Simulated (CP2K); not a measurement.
# C3H4BN (SMILES C#C[BH2-][N+]#C) at GFN1-xTB, part 2 of 2

CP2K 2026.2. The steps go on from the part before.

## Step 3: The distorted shape

The input, run.inp:

```
&GLOBAL
  PROJECT run
  RUN_TYPE ENERGY_FORCE
  PRINT_LEVEL MEDIUM
&END GLOBAL

&FORCE_EVAL
  METHOD QUICKSTEP
  &DFT
    &QS
      METHOD XTB
      EPS_DEFAULT 1.0E-10
      &XTB
        GFN_TYPE 1
        CHECK_ATOMIC_CHARGES F
      &END XTB
    &END QS
    &POISSON
      PERIODIC NONE
      POISSON_SOLVER ANALYTIC
    &END POISSON
    &SCF
      SCF_GUESS ATOMIC
      EPS_SCF 1.0E-07
      MAX_SCF 30
      &OT
        MINIMIZER DIIS
        PRECONDITIONER FULL_SINGLE_INVERSE
      &END OT
      &OUTER_SCF
        EPS_SCF 1.0E-07
        MAX_SCF 8
      &END OUTER_SCF
    &END SCF
    &PRINT
      &MOMENTS
        PERIODIC F
        REFERENCE COM
        MAX_MOMENT 1
      &END MOMENTS
      &MO_CUBES
        NLUMO 5
        NHOMO -1
        WRITE_CUBE F
      &END MO_CUBES
      &HIRSHFELD OFF
      &END HIRSHFELD
    &END PRINT
  &END DFT
  &SUBSYS
    &CELL
      ABC 12.7 11.7 11.4
      PERIODIC NONE
    &END CELL
    &COORD
      UNIT bohr
      C      2.9473000     2.1206185    -2.5128992
      C      1.8893387     0.5708258    -1.1814757
      B      0.4414948    -1.7601552     0.3693942
      N     -1.7963982    -0.4278264     1.5439516
      C     -3.4451295     0.6038053     2.2365702
      H      3.8233185     3.4457720    -3.7145931
      H      1.4547962    -2.2992600     2.0443454
      H     -0.4139691    -3.4609465    -1.0355000
      H     -5.1289076     1.8206585     2.7733885
    &END COORD
    &TOPOLOGY
      &CENTER_COORDINATES
      &END CENTER_COORDINATES
    &END TOPOLOGY
  &END SUBSYS
  &PRINT
    &FORCES ON
    &END FORCES
  &END PRINT
&END FORCE_EVAL
```

The run is started by

```bash
$ OMP_NUM_THREADS=1 cp2k.psmp -i run.inp -o run.out
```

The log of the run:

```text
CP2K| version string:                                       CP2K version 2026.2
 CP2K| Input file name                                                   run.inp

 GLOBAL| Basis set file name                                           BASIS_SET
 GLOBAL| Potential file name                                           POTENTIAL
 GLOBAL| Coordinate file name                                      __STD_INPUT__
 GLOBAL| Method name                                                        CP2K
 GLOBAL| Project name                                                        run
 GLOBAL| Run type                                                   ENERGY_FORCE
 GLOBAL| FFT library                                                       FFTW3
 GLOBAL| Diagonalization library                                       ScaLAPACK
 GLOBAL| Global print level                                               MEDIUM
 GLOBAL| Total number of message passing processes                             1
 GLOBAL| Number of threads for this process                                    1
 GLOBAL| CPU model name                                 Intel(R) Xeon(R) 6975P-C

 CELL| Volume [angstrom^3]:                                          1693.926000
 CELL| Vector a [angstrom]:      12.700     0.000     0.000   |a| =    12.700000
 CELL| Vector b [angstrom]:       0.000    11.700     0.000   |b| =    11.700000
 CELL| Vector c [angstrom]:       0.000     0.000    11.400   |c| =    11.400000
 CELL| Angle (b,c), alpha [degree]:                                    90.000000
 CELL| Angle (a,c), beta  [degree]:                                    90.000000
 CELL| Angle (a,b), gamma [degree]:                                    90.000000
 CELL| Numerically orthorhombic:                                             YES
 CELL| Periodicity                                                          NONE

 GENERATE|  Preliminary Number of Bonds generated:                             0
 GENERATE|  Achieved consistency in connectivity generation.

 xTB| Parameter file                                             xTB1_parameters
 xTB| Basis expansion STO-NG                                                   6
 xTB| Basis expansion STO-NG for Hydrogen                                      4
 xTB| Repulsive pair potential accuracy                               0.1000E-09
 xTB| Repulsive enhancement factor                                      0.000000
 xTB| Halogen interaction potential                                            T
 xTB| Halogen interaction potential cutoff radius                         20.000
 xTB| Nonbonded interactions                                                   F
 xTB| vdW potential type:                                              DFTD3(BJ)
 xTB| D3 Dispersion: Parameter                                         dftd3.dat
 xTB| Huckel constants ks kp kd                        1.850     2.250     2.000
 xTB| Huckel constants ksp k2sh                                  2.080     2.850
 xTB| Mataga-Nishimoto exponent                                            2.000
 xTB| Repulsion potential exponent                                         1.500
 xTB| Coordination number scaling kcn(s) kcn(p) kc     0.006    -0.003    -0.005
 xTB| Electronegativity scaling                                           -0.007
 xTB| Halogen potential scaling kxr kx2                          1.300     0.440
 xTB| SCC mixer:                                                       AUTO
 xTB| tblite accuracy:                                                 1.000E+00
 xTB| tblite SCC mixer damping:                                            0.400
 xTB| tblite SCC mixer iterations:                                           250
 xTB| tblite SCC mixer memory:                                               250
 xTB| tblite SCC mixer solver:                                         GVD
 xTB| tblite SCC mixer omega0:                                         1.000E-02
 xTB| tblite SCC mixer min weight:                                     1.000E+00
 xTB| tblite SCC mixer max weight:                                     1.000E+05
 xTB| tblite SCC mixer weight factor:                                  1.000E-02

 vdW POTENTIAL|                                                   Pair Potential
 vdW POTENTIAL|          DFT-D3 (Version 3.1)
 vdW POTENTIAL|          Potential Form: S. Grimme et al, JCP 132: 154104 (2010)
 vdW POTENTIAL|          BJ Damping: S. Grimme et al, JCC 32: 1456 (2011)
 vdW POTENTIAL|          Cutoff Radius [Bohr]:                             15.00
 vdW POTENTIAL|          s6 Scaling Factor:                               1.0000
 vdW POTENTIAL|          a1 Damping Factor:                               0.6300
 vdW POTENTIAL|          s8 Scaling Factor:                               2.4000
 vdW POTENTIAL|          a2 Damping Factor:                               5.0000
 vdW POTENTIAL|          Cutoff for CN calculation:                   0.1000E-05

 ATOMIC KIND INFORMATION

  1. Atomic kind: C                                     Number of atoms:       3

     Orbital Basis Set                                             Carbon_STO-6G

       Number of orbital shell sets:                                           2
       Number of orbital shells:                                               2
       Number of primitive Cartesian functions:                               12
       Number of Cartesian basis functions:                                    4
       Number of spherical basis functions:                                    4
       Norm type:                                                              2

[... 112 lines left out ...]
 Number of orbital functions:                                                 28
 Number of independent orbital functions:                                     28

 SCF WAVEFUNCTION OPTIMIZATION

  ----------------------------------- OT ---------------------------------------
  Minimizer      : DIIS                : direct inversion
                                         in the iterative subspace
                                         using   7 DIIS vectors
                                         safer DIIS on
  Preconditioner : FULL_SINGLE_INVERSE : inversion of
                                         H + eS - 2*(Sc)(c^T*H*c+const)(Sc)^T
  Precond_solver : DEFAULT
  stepsize       :    0.08000000                  energy_gap     :    0.08000000
  eps_taylor     :   0.10000E-15                  max_taylor     :             4
  ----------------------------------- OT ---------------------------------------

  Step     Update method      Time    Convergence         Total energy    Change
  ------------------------------------------------------------------------------
     1 OT DIIS     0.80E-01    0.0     0.13880030       -12.8400399718 -1.28E+01
     2 OT DIIS     0.80E-01    0.0     0.20046735       -12.5797514857  2.60E-01
     3 OT DIIS     0.80E-01    0.0     0.06751812       -12.8876820278 -3.08E-01
[... 15 lines of this table left out ...]
    19 OT DIIS     0.80E-01    0.0     0.00000007       -12.9165337419 -8.94E-13

  *** SCF run converged in    19 steps ***

  Core Hamiltonian energy:                                    -13.25862867729957
  Repulsive potential energy:                                   0.32756726363138
  Electronic energy:                                            0.01700077509524
  DFTB3 3rd order energy:                                       0.00014082201763
  Dispersion energy:                                           -0.00261392530794
  Correction for halogen bonding:                               0.00000000000000

  Total energy:                                               -12.91653374186326

  outer SCF iter =    1 RMS gradient =   0.70E-07 energy =        -12.9165337419
  outer SCF loop converged in   1 iterations or   19 steps

 MULLIKEN POPULATION ANALYSIS

  # Atom   Element   Kind        Atomic population                    Net charge
       1     C          1                 4.111943                     -0.111943
       2     C          1                 4.122494                     -0.122494
       5     C          1                 3.816155                      0.183845
[... 5 lines of this table left out ...]
       9     H          4                 0.900555                      0.099445
 # Total charge                          24.000000                     -0.000000

 TB_DIPOLE| Dipole type                                             non-periodic
 TB_DIPOLE| Ref. Point [Bohr]      12.59179131      11.27917357      11.36808802
 TB_DIPOLE| Moment [a.u.]          -1.50472946       0.41168940       0.90144024
 TB_DIPOLE| Moment [Debye]         -3.82464042       1.04640998       2.29123233
 TB_DIPOLE| Derivative [a.u.]       0.00000000       0.00000000       0.00000000

 -------------------------------------------------------------------------------
 ----                             MULTIGRID INFO                            ----
 -------------------------------------------------------------------------------
 total grid count     :          2756              cutoff [a.u.]            1.00

 PW_GRID| Information for grid number                                          2
 PW_GRID| Cutoff [a.u.]                                                      1.0
 PW_GRID| spherical cutoff:                                                   NO
 PW_GRID|   Bounds   1             -6       5                Points:          12
 PW_GRID|   Bounds   2             -4       4                Points:           9
 PW_GRID|   Bounds   3             -4       4                Points:           9
 PW_GRID| Volume element (a.u.^3)   11.76         Volume (a.u.^3)     11431.1794
 PW_GRID| Grid span                                                    FULLSPACE

 POISSON| Solver                                                        ANALYTIC
 POISSON| Periodicity                                                       NONE

  Eigenvalues of the occupied subspace spin            1
 ---------------------------------------------
      -0.83814108     -0.67029400     -0.61183977     -0.59057404
      -0.58932420     -0.58663277     -0.53676900     -0.50146043
      -0.44928310     -0.44229376     -0.41764011     -0.40808559
 Fermi Energy [eV] :  -11.104574

 ENERGY| Total FORCE_EVAL ( QS ) energy [hartree]            -12.916533741863368

 FORCES| Atomic forces [hartree/bohr]
 FORCES|   Atom     x               y               z               |f|
 FORCES|      1 -1.85831013E-02 -2.59167704E-02  2.09543964E-02   3.81588439E-02
 FORCES|      2 -3.21260869E-03 -9.27283814E-03 -6.63976403E-03   1.18487488E-02
 FORCES|      3 -1.32045485E-02  3.52305556E-02 -7.56215670E-02   8.44640369E-02
[... 6 lines of this table left out ...]
 FORCES| Sum    -8.32667268E-17  2.08166817E-16 -4.90059382E-16
 FORCES| Total atomic force                                       5.38910910E-16

 MEMORY| Estimated peak process memory [MiB]                                 202

 -------------------------------------------------------------------------------
 ----                             MULTIGRID INFO                            ----
 -------------------------------------------------------------------------------
 total grid count     :          8066              cutoff [a.u.]            1.00

 -------------------------------------------------------------------------------
 -                                                                             -
 -                                T I M I N G                                  -
 -                                                                             -
 -------------------------------------------------------------------------------
 SUBROUTINE                       CALLS  ASD         SELF TIME        TOTAL TIME
                                MAXIMUM       AVERAGE  MAXIMUM  AVERAGE  MAXIMUM
 CP2K                                 1  1.0    0.006    0.006    0.172    0.172
 qs_forces                            1  2.0    0.000    0.000    0.115    0.115
 qs_energies                          1  3.0    0.000    0.000    0.113    0.113
 scf_env_do_scf                       1  4.0    0.000    0.000    0.106    0.106
 scf_env_do_scf_inner_loop           19  5.0    0.001    0.001    0.099    0.099
 qs_scf_new_mos                      19  6.0    0.000    0.000    0.089    0.089
 qs_scf_loop_do_ot                   19  7.0    0.000    0.000    0.089    0.089
 ot_scf_mini                         19  8.0    0.000    0.000    0.085    0.085
 dbcsr_multiply_generic             423 11.0    0.005    0.005    0.080    0.080
 ot_mini                             19  9.0    0.000    0.000    0.054    0.054
 qs_init_subsys                       1  2.0    0.001    0.001    0.050    0.050
 qs_ot_get_derivative                19 10.0    0.000    0.000    0.046    0.046
 qs_dispersion_pairpot_init           1  3.0    0.043    0.043    0.043    0.043
 make_m2s                           846 12.0    0.003    0.003    0.040    0.040
 qs_ot_get_derivative_diag           18 11.0    0.000    0.000    0.035    0.035
 -------------------------------------------------------------------------------

 -------------------------------------------------------------------------------
```

Run time: 1 s. Hardware: 1 thread of Intel Xeon 6975P-C (Granite Rapids), shared host; peak memory 0.19 GiB.

## Step 4: Results

The summary covers parts 1 to 2.

At GFN1-xTB:

```
                                                  quantity         value
                                 first shape: total energy  -12.94296 Eh
    first shape: dipole moment (from atomic charges alone)        4.21 D
                                  first shape: HOMO energy     -11.12 eV
                            first shape: dispersion energy  -6.93 kJ/mol
                     first shape: largest force on an atom    1.273 eV/Å
                             distorted shape: total energy  -12.91653 Eh
distorted shape: dipole moment (from atomic charges alone)        4.58 D
                              distorted shape: HOMO energy     -11.10 eV
                        distorted shape: dispersion energy  -6.86 kJ/mol
                 distorted shape: largest force on an atom   10.813 eV/Å
                    energy change with the atoms displaced      0.719 eV
```

**Reading.** With the atoms displaced the energy rises by 0.72 eV (16.6 kcal/mol). The first shape isn't relaxed at this level, so the change isn't measured from a minimum. The largest force (first shape) is 1.27 eV/Å: the shape isn't a stationary point for this species at this level. The dipole (first shape) comes from point charges on the atoms alone, without atomic dipoles, so it is partial. The dipole (distorted shape) comes from point charges on the atoms alone, without atomic dipoles, so it is partial.
